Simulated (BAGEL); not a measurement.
# GaH5S (Ga(H2S)H3): HF/6-31G(d) (density fitting with qzvpp-jkfit, spherical functions)

What is the energy change on altering one bond length of GaH5S (Ga(H2S)H3) at HF/6-31G* (density fitting with qzvpp-jkfit, spherical functions)? 

Program for the calculation: BAGEL 1.2.2.

### Step 1. Starting point

GaH5S has 7 atoms, charge 0, and is taken as a singlet. As SMILES, `[H][Ga]([H])([H])<-[SH2]`. Geometry: a GFN2-xTB relaxation, a rough one for these elements and not checked as a minimum.

Bond lengths: Ga1–S2 2.519 Å, S2–H3 1.334 Å, S2–H4 1.335 Å, Ga1–H5 1.541 Å, Ga1–H6 1.555 Å, Ga1–H7 1.541 Å. Angles: Ga1–S2–H3 91.9°, Ga1–S2–H4 91.7°, S2–Ga1–H5 99.3°, S2–Ga1–H6 94.5°, S2–Ga1–H7 99.0°, H3–S2–H4 92.6°, H5–Ga1–H6 117.5°, H5–Ga1–H7 119.8°, H6–Ga1–H7 117.5°.

### Step 2. A single-point energy at HF/6-31G(d) (density fitting with qzvpp-jkfit, spherical functions)

File input.json:

```json
{ "bagel" : [

{
  "title" : "molecule",
  "basis" : "6-31gs.json",
  "df_basis" : "qzvpp-jkfit",
  "angstrom" : true,
  "geometry" : [
    { "atom" : "Ga", "xyz" : [       0.135150,      -0.228190,      -1.006970 ] },
    { "atom" : "S", "xyz" : [       0.147170,      -0.250200,       1.512210 ] },
    { "atom" : "H", "xyz" : [       0.511150,       1.032540,       1.566350 ] },
    { "atom" : "H", "xyz" : [      -1.151550,       0.052790,       1.561520 ] },
    { "atom" : "H", "xyz" : [       1.654590,      -0.188910,      -1.262680 ] },
    { "atom" : "H", "xyz" : [      -0.645400,       1.112110,      -1.113390 ] },
    { "atom" : "H", "xyz" : [      -0.651100,      -1.530120,      -1.257050 ] }
  ]
},

{ "title" : "hf", "charge" : 0 },

{ "title" : "print", "file" : "orbitals.molden", "orbitals" : true }

]}
```

The basis set 6-31G* is read from a file made from the Basis Set Exchange's data (not shown).

Command:

```sh
$ BAGEL_NUM_THREADS=1 BAGEL input.json > input.out
```

Output:

```text
* using 1 threads per process

  ===============================================================
  ===============================================================

  *** Geometry ***

  { "atom" : "Ga", "xyz" : [      0.255396,     -0.431217,     -1.902898 ] },
  { "atom" : "S", "xyz" : [      0.278111,     -0.472809,      2.857663 ] },
  { "atom" : "H", "xyz" : [      0.965934,      1.951218,      2.959973 ] },
  { "atom" : "H", "xyz" : [     -2.176114,      0.099759,      2.950845 ] },
  { "atom" : "H", "xyz" : [      3.126722,     -0.356988,     -2.386119 ] },
  { "atom" : "H", "xyz" : [     -1.219629,      2.101583,     -2.104002 ] },
  { "atom" : "H", "xyz" : [     -1.230401,     -2.891508,     -2.375480 ] },

  Number of auxiliary basis functions:      484

  Since a DF basis is specified, we compute 2- and 3-index integrals:
    o Being stored without compression. Storage requirement is 0.014 GB

  Number of basis functions:       60
  Number of electrons      :       52

    * METHOD: MOLECULE                             0.20

  *** RHF ***

  === Nuclear Repulsion ===
   170.0242836985

      * DIIS with orbital gradients will be used.

  === RHF iteration (6-31gs.json) ===
      0      -2323.29720677          0.00978877           0.05
      1      -2323.33651209          0.00438339           0.05
      2      -2323.34081364          0.00165665           0.05
      3      -2323.34168060          0.00024485           0.05
      4      -2323.34170970          0.00004633           0.05
      5      -2323.34171155          0.00000724           0.05
      6      -2323.34171161          0.00000178           0.05
      7      -2323.34171161          0.00000035           0.05
      8      -2323.34171161          0.00000015           0.05
      9      -2323.34171161          0.00000005           0.05
     10      -2323.34171161          0.00000001           0.05
     11      -2323.34171161          0.00000000           0.05
    * SCF iteration converged.

    * Permanent dipole moment:
           (    0.244901,    -0.417246,    -1.292490) a.u.

    * METHOD: HF                                   0.78

    * METHOD: PRINT                                0.01

  ===============================================================
```

Run time: 1.2 s. Hardware: 1 thread of Arm Neoverse V2, shared host; peak memory 0.094 GiB.

### Step 3. The distorted shape, same level

File job.json:

```json
{ "bagel" : [

{
  "title" : "molecule",
  "basis" : "6-31gs.json",
  "df_basis" : "qzvpp-jkfit",
  "angstrom" : "true",
  "geometry" : [
    { "atom" : "Ga", "xyz" : [    0.131544,   -0.221587,   -1.762728 ] },
    { "atom" : "S", "xyz" : [    0.147170,   -0.250200,    1.512210 ] },
    { "atom" : "H", "xyz" : [    0.511150,    1.032540,    1.566350 ] },
    { "atom" : "H", "xyz" : [   -1.151550,    0.052790,    1.561520 ] },
    { "atom" : "H", "xyz" : [    1.650984,   -0.182307,   -2.018438 ] },
    { "atom" : "H", "xyz" : [   -0.649006,    1.118713,   -1.869148 ] },
    { "atom" : "H", "xyz" : [   -0.654706,   -1.523517,   -2.012808 ] }
  ]
},
{ "title" : "hf" },
{ "title" : "print", "file" : "orbitals.molden", "orbitals" : "true" }

]}
```

The basis set 6-31G* is read from a file made from the Basis Set Exchange's data (not shown).

Command:

```sh
$ BAGEL_NUM_THREADS=1 BAGEL job.json > job.out
```

Output:

```text
* using 1 threads per process

  ===============================================================
  ===============================================================

  *** Geometry ***

  { "atom" : "Ga", "xyz" : [      0.248582,     -0.418739,     -3.331073 ] },
  { "atom" : "S", "xyz" : [      0.278111,     -0.472809,      2.857663 ] },
  { "atom" : "H", "xyz" : [      0.965934,      1.951218,      2.959973 ] },
  { "atom" : "H", "xyz" : [     -2.176114,      0.099759,      2.950845 ] },
  { "atom" : "H", "xyz" : [      3.119908,     -0.344510,     -3.814295 ] },
  { "atom" : "H", "xyz" : [     -1.226444,      2.114061,     -3.532178 ] },
  { "atom" : "H", "xyz" : [     -1.237215,     -2.879030,     -3.803656 ] },

  Number of auxiliary basis functions:      484

  Since a DF basis is specified, we compute 2- and 3-index integrals:
    o Being stored without compression. Storage requirement is 0.014 GB

  Number of basis functions:       60
  Number of electrons      :       52

    * METHOD: MOLECULE                             0.20

  *** RHF ***

  === Nuclear Repulsion ===
   142.1919514956

      * DIIS with orbital gradients will be used.

  === RHF iteration (6-31gs.json) ===
      0      -2323.29664091          0.00968808           0.06
      1      -2323.33584376          0.00454346           0.05
      2      -2323.34036556          0.00153876           0.05
      3      -2323.34118320          0.00022554           0.05
      4      -2323.34121008          0.00004143           0.05
      5      -2323.34121129          0.00000772           0.05
      6      -2323.34121134          0.00000232           0.05
      7      -2323.34121135          0.00000049           0.05
      8      -2323.34121135          0.00000014           0.05
      9      -2323.34121135          0.00000006           0.05
     10      -2323.34121135          0.00000002           0.05
     11      -2323.34121135          0.00000000           0.05
    * SCF iteration converged.

    * Permanent dipole moment:
           (    0.248297,    -0.422547,    -0.787445) a.u.

    * METHOD: HF                                   0.79

    * METHOD: PRINT                                0.01

  ===============================================================
```

It took 1.2 s on 1 thread of Arm Neoverse V2, shared host; peak memory 0.092 GiB.

### Step 4. Outcome

At HF/6-31G* (density fitting with qzvpp-jkfit, spherical functions):

| quantity | value |
| --- | --- |
| first shape: total energy | -2323.34171 Eh |
| first shape: dipole moment | 3.51 D |
| first shape: HOMO energy | -10.89 eV |
| first shape: LUMO energy | 2.45 eV |
| first shape: HOMO–LUMO gap | 13.33 eV |
| distorted shape: total energy | -2323.34121 Eh |
| distorted shape: dipole moment | 2.36 D |
| distorted shape: HOMO energy | -11.21 eV |
| distorted shape: LUMO energy | 1.74 eV |
| distorted shape: HOMO–LUMO gap | 12.95 eV |
| energy change with the Ga1–S2 bond stretched from 2.519 to 3.275 Å | 0.014 eV |

In words: With the Ga1–S2 bond stretched from 2.519 to 3.275 Å the energy rises by 0.01 eV (0.3 kcal/mol). The first shape isn't relaxed at this level, so the change isn't measured from a minimum.
